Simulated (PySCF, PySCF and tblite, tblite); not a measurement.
# C7H10O: conformers and averaged spectra, part 3 of 3

PySCF and tblite. Atoms count from 0. Earlier steps stand in the parts before.

## 15. Couplings, conformer 3: B3LYP/pcSseg-1+pcJ-1

What the job is given:

```
{"job": {"xc": "B3LYP", "basis": {"default": "pcSseg-1", "H": "pcJ-1"}, "nuclei": ["H", "F", "P", "Si", "B"], "kind": "j"}, "charge": 0, "multiplicity": 1}
C      3.282610    -0.487721    -0.461114
C      2.116887    -0.336209    -0.168623
C      0.710175    -0.148680     0.164272
C     -0.208687    -1.127333    -0.576868
C     -1.636414    -0.982132    -0.033188
O     -1.866071     0.281585     0.540324
C     -1.296087     1.319361    -0.211705
C      0.235548     1.292037    -0.114694
H      4.317265    -0.623052    -0.714031
H      0.592837    -0.340068     1.245184
H      0.143969    -2.162102    -0.458413
H     -0.163358    -0.901741    -1.654757
H     -1.820917    -1.712414     0.769281
H     -2.372784    -1.180663    -0.838230
H     -1.701135     2.261717     0.183961
H     -1.619766     1.247563    -1.269704
H      0.596501     1.953782     0.686336
H      0.680670     1.652388    -1.055403
```

What it wrote:

```text
coarse grid: 14888 points
cycle   1  E = -347.7103924281  dE =  9.941e-01  |g| = 6.725e-01  |ddm| = 3.772e+00
cycle   2  E = -347.6303301928  dE =  8.006e-02  |g| = 9.522e-01  |ddm| = 1.709e+00
cycle   3  E = -347.8005602188  dE = -1.702e-01  |g| = 1.380e-01  |ddm| = 1.157e+00
cycle   4  E = -347.8040213233  dE = -3.461e-03  |g| = 3.591e-02  |ddm| = 1.475e-01
cycle   5  E = -347.8043135759  dE = -2.923e-04  |g| = 9.357e-03  |ddm| = 4.285e-02
cycle   6  E = -347.8043299949  dE = -1.642e-05  |g| = 3.112e-03  |ddm| = 1.277e-02
cycle   7  E = -347.8043324718  dE = -2.477e-06  |g| = 3.538e-04  |ddm| = 3.291e-03
final grid: 143384 points
cycle   8  E = -347.8843288001  dE = -5.961e-05  |g| = 6.277e-03  |ddm| = 4.731e-02
cycle   9  E = -347.8843210360  dE =  7.764e-06  |g| = 8.752e-03  |ddm| = 1.298e-02
cycle  10  E = -347.8843376232  dE = -1.659e-05  |g| = 1.480e-03  |ddm| = 8.130e-03
cycle  11  E = -347.8843380425  dE = -4.193e-07  |g| = 5.917e-04  |ddm| = 1.547e-03
cycle  12  E = -347.8843381176  dE = -7.510e-08  |g| = 2.098e-04  |ddm| = 5.527e-04
cycle  13  E = -347.8843381272  dE = -9.568e-09  |g| = 5.447e-05  |ddm| = 2.022e-04
cycle  14  E = -347.8843381278  dE = -5.650e-10  |g| = 1.249e-05  |ddm| = 6.908e-05
converged SCF energy = -347.8843381278

Indirect spin-spin couplings (Hz)
  i      j    bonds     total        FC       PSO       DSO        SD
  8 H    9 H    4     -3.966    -3.750     1.159    -1.374         -
  8 H   13 H    6     -0.237    -0.097     0.678    -0.818         -
  8 H   14 H    6     -0.295    -0.151     0.694    -0.838         -
  9 H   10 H    3      3.371     3.386     0.153    -0.168         -
  9 H   11 H    3     14.694    15.021     2.197    -2.523         -
  9 H   13 H    4     -0.663    -0.403     1.449    -1.708         -
  9 H   14 H    4     -0.623    -0.438     0.810    -0.995         -
  9 H   15 H    4     -0.424    -0.155     1.435    -1.703         -
  9 H   16 H    3      8.927     8.792    -0.532     0.667         -
  9 H   17 H    3     12.175    12.486     2.080    -2.390         -
 10 H   11 H    2    -14.979   -15.032     1.740    -1.687         -
 10 H   12 H    3      9.836     9.737    -0.413     0.511         -
 10 H   13 H    3      0.799     0.972     0.880    -1.053         -
 10 H   14 H    5     -0.540    -0.252     1.617    -1.906         -
 10 H   16 H    4      1.523     1.752     1.530    -1.759         -
 10 H   17 H    4     -0.668    -0.461     1.223    -1.430         -
 11 H   12 H    3     11.904    12.279     1.947    -2.322         -
 11 H   13 H    3     10.457    10.373    -0.507     0.591         -
 11 H   15 H    5      0.540     0.300    -1.477     1.717         -
 11 H   16 H    4     -0.428    -0.201     1.419    -1.646         -
 12 H   13 H    2    -11.942   -11.829     1.744    -1.857         -
 12 H   14 H    4      0.420     0.712     1.776    -2.069         -
 12 H   15 H    4     -0.993    -0.663     1.680    -2.009         -
 12 H   17 H    5     -0.243     0.026     1.464    -1.733         -
 13 H   14 H    4     -0.687    -0.408     1.319    -1.598         -
 13 H   15 H    4      0.984     0.847    -1.054     1.192         -
 13 H   16 H    5     -0.258     0.013     1.475    -1.746         -
 13 H   17 H    5      0.197     0.374     0.783    -0.960         -
 14 H   15 H    2    -13.525   -13.436     1.656    -1.745         -
 14 H   16 H    3     11.390    11.324    -0.400     0.466         -
 14 H   17 H    3      0.960     1.149     0.973    -1.162         -
 15 H   16 H    3     11.515    11.878     1.897    -2.260         -
 15 H   17 H    3      8.529     8.399    -0.598     0.728         -
 16 H   17 H    2    -14.387   -14.420     1.834    -1.801         -
```

Wall time 41 s (1 thread of Arm Neoverse V2, shared host); peak memory 1.1 GiB.

In short: HOMO -7.00 eV, LUMO 0.84 eV; dipole 0.93 D.

## 16. The ensemble: properties at PBE0/pcSseg-1

What the job is given:

```
{"job": {"study": "conf", "smiles": "C#CC1CCOCC1", "search": {"seed": 6876, "n_embed": 90, "ff_keep": 14, "window": 4.0, "nmax": 5, "temps": [200, 250, 298.15, 350, 400], "t_ref": 298.15, "order": 0.002, "geom": true}, "level": {"nmr": {"xc": "PBE0", "basis": "pcSseg-1"}, "sp": {"xc": "PBE0", "basis": "def2-TZVP"}, "j": {"xc": "B3LYP", "basis": {"default": "pcSseg-1", "H": "pcJ-1"}, "nuclei": ["H", "F", "P", "Si", "B"], "top": 4}}, "kind": "conf"}, "charge": 0, "multiplicity": 1}
C      3.276707     0.603939     0.009875
C      2.086726     0.478965    -0.179008
C      0.652645     0.319021    -0.390826
C     -0.178847     0.965444     0.726781
C     -1.658934     0.708494     0.491939
O     -1.944574    -0.660226     0.383645
C     -1.264623    -1.266521    -0.682290
C      0.244260    -1.154490    -0.533196
H      4.332245     0.715353     0.176055
H      0.397157     0.831637    -1.338807
H      0.019189     2.047519     0.778026
H      0.119709     0.529466     1.694095
H     -1.988327     1.240768    -0.426651
H     -2.259913     1.093843     1.328860
H     -1.579214    -0.808805    -1.645181
H     -1.577936    -2.320820    -0.701157
H      0.750165    -1.613236    -1.397068
H      0.564806    -1.704036     0.366907
```

What it wrote:

```text
conformer  sym    E(xTB)   E(DFT)   G(298.15 K)  weight  dipole/D
    1     Cs      0.110    0.000    0.000   0.6684    0.812
    2     Cs      0.000    0.254    0.416   0.3315    0.958
    3     C1      4.594    5.799    5.085   0.0001    0.855

mean shielding (ppm) by class
class atoms           200 K      250 K   298.15 K      350 K      400 K
  0 C  0             109.04     108.96    108.907    108.866    108.837
  1 C  1             93.862     93.877     93.887     93.895     93.901
  2 C  2            156.884    156.965    157.019    157.063    157.099
  3 C  3,7          150.077    150.128    150.162    150.189     150.21
  4 C  4,6          117.013    117.145    117.232    117.301    117.352
  5 O  5            287.555    287.592    287.619     287.65    287.693
  6 H  8             29.312     29.309     29.308     29.306     29.306
  7 H  9              29.01      28.99     28.977     28.967      28.96
  8 H  10,16         29.801     29.794      29.79     29.786     29.783
  9 H  11,17          29.84     29.848     29.853     29.858     29.861
 10 H  12,14         28.012     27.996     27.985     27.976      27.97
 11 H  13,15         27.445     27.448      27.45     27.452     27.454
```


The search (ETKDG and KDG, MMFF94s, GFN2-xTB) embedded 90 structures, kept 5 distinct ones after the force field and 4 after xTB; 3 were carried on (window 4.0 kcal/mol at the search's own energies). Energies: PBE0/def2-TZVP with D3(BJ).

Conformer by conformer (298 K):

| no. | group | mirror pair | ΔE xTB | ΔE DFT | ΔG | weight (%) | μ (D) | A, B, C (GHz) |
| --- | --- | --- | --- | --- | --- | --- | --- | --- |
| 1 | Cs | no | 0.11 | 0.00 | 0.00 | 66.8 | 0.81 | 4.64, 1.39, 1.14 |
| 2 | Cs | no | 0.00 | 0.25 | 0.42 | 33.1 | 0.96 | 3.25, 1.73, 1.56 |
| 3 | C1 | yes | 4.59 | 5.80 | 5.08 | 0.0 | 0.85 | 4.58, 1.41, 1.17 |

Energies in kcal/mol. ΔG holds xTB vibrations and rotation, symmetry numbers and mirror pairs.

Weights (%) by temperature:

| no. | 200 K | 250 K | 298 K | 350 K | 400 K |
| --- | --- | --- | --- | --- | --- |
| 1 | 72.3 | 69.0 | 66.8 | 65.1 | 63.9 |
| 2 | 27.7 | 31.0 | 33.1 | 34.8 | 36.0 |
| 3 | 0.0 | 0.0 | 0.0 | 0.1 | 0.1 |

Other ways of weighting, at the same temperature:

| scheme | 1 | 2 | 3 | mean μ (D) |
| --- | --- | --- | --- | --- |
| DFT free energy | 67 | 33 | 0 | 0.86 |
| DFT energy, symmetry counted | 61 | 39 | 0 | 0.87 |
| DFT energy alone | 61 | 39 | 0 | 0.87 |
| xTB energy, symmetry counted | 45 | 55 | 0 | 0.89 |
| xTB free energy | 52 | 48 | 0 | 0.88 |
| lowest conformer only | 100 | 0 | 0 | 0.81 |
| equal weights | 33 | 33 | 33 | 0.88 |
| conformers found from three starts alone | 100 | 0 | 0 | 0.81 |

Shifts against references run at the same level (1H TMS 31.27, 17O H2O 334.6, 13C TMS 184.4 ppm of shielding), by class of atoms, at 298 K:

| atoms | environment | no. 1 | no. 2 | no. 3 | average |
| --- | --- | --- | --- | --- | --- |
| C1 | alkyne carbon | 90.7 | 90.2 | 90.8 | 90.5 |
| C0 | terminal alkyne carbon | 74.7 | 77.1 | 75.5 | 75.5 |
| C4, C6 | sp3 CH2 bonded to O | 68.5 | 64.5 | 63.6 | 67.2 |
| C3, C7 | sp3 CH2 in a ring | 34.8 | 33.2 | 31.4 | 34.2 |
| C2 | propargylic sp3 CH | 28.2 | 25.7 | 20.9 | 27.4 |
| H13, H15 | hydrogen on an sp3 CH2 bonded to O | 3.85 | 3.75 | 3.36 | 3.82 |
| H12, H14 | hydrogen on an sp3 CH2 bonded to O | 3.12 | 3.61 | 3.69 | 3.28 |
| H9 | hydrogen on a propargylic sp3 CH | 2.09 | 2.68 | 2.48 | 2.29 |
| H8 | hydrogen on a terminal alkyne carbon | 1.93 | 2.01 | 1.93 | 1.96 |
| H10, H16 | hydrogen on an sp3 CH2 in a ring | 1.41 | 1.61 | 1.84 | 1.48 |
| H11, H17 | hydrogen on an sp3 CH2 in a ring | 1.50 | 1.25 | 1.31 | 1.41 |
| O5 | ether oxygen | 47.3 | 46.2 | 13.9 | 46.9 |

Couplings (Hz, B3LYP/pcSseg-1+pcJ-1; one pair named for each class), from conformers that hold 100 % of the weight:

| pair | bonds | no. 1 | no. 2 | no. 3 | average |
| --- | --- | --- | --- | --- | --- |
| H10–H11 | 2 | -14.8 | -14.4 | -14.7 | -14.7 |
| H12–H13 | 2 | -13.3 | -13.2 | -12.7 | -13.3 |
| H9–H11 | 3 | 13.0 | 2.8 | 13.4 | 9.6 |
| H11–H12 | 3 | 13.3 | 1.9 | 6.4 | 9.5 |
| H10–H13 | 3 | 1.9 | 13.5 | 6.2 | 5.7 |
| H9–H10 | 3 | 4.3 | 5.4 | 6.2 | 4.6 |
| H11–H13 | 3 | 5.1 | 2.3 | 9.5 | 4.2 |
| H10–H12 | 3 | 2.4 | 5.0 | 10.6 | 3.3 |
| H8–H9 | 4 | -3.9 | -4.2 | -4.0 | -4.0 |
| H10–H16 | 4 | 1.8 | 0.0 | 1.5 | 1.2 |
| H12–H15 | 4 | -0.7 | -0.7 | -0.8 | -0.7 |
| H9–H13 | 4 | -0.5 | -1.0 | -0.5 | -0.7 |
| H11–H17 | 4 | 0.0 | 2.0 | 0.0 | 0.7 |
| H10–H17 | 4 | -0.6 | -0.4 | -0.6 | -0.5 |

Effective distances for nuclear Overhauser effects, ⟨r⁻⁶⟩^(−1/6) over all pairs of two classes (Å): H10···H11 1.99; H12···H13 2.00; H9···H10 2.45; H10···H12 2.75; H9···H12 2.76; H11···H13 2.76; H9···H11 2.82; H10···H13 2.94.

## 17. Summary of results

What follows sums up all 3 parts.

```
                           quantity                                                value
                         conformers  3; the first in weight is no. 1 (Cs), 67 % at 298 K
            root-mean-square dipole                                               0.86 D
averaged 13C shifts (PBE0/pcSseg-1)                     90.5, 75.5, 67.2, 34.2, 27.4 ppm
 averaged 1H shifts (PBE0/pcSseg-1)               3.82, 3.28, 2.29, 1.96, 1.48, 1.41 ppm
```

In words: Conformer 1 leads with 67 % at 298 K, and its share goes from 72 % at 200 K to 64 % at 400 K. xTB puts no. 2 lowest, DFT no. 1. Among conformers over 5 %, H9 differs by 0.59 ppm, while the average moves by 0.05 ppm from 200 to 400 K. Among vicinal couplings, H10–H13 differs most between the conformers listed (1.9 for no. 1, 13.5 for no. 2, 6.2 for no. 3; average 5.7 Hz).
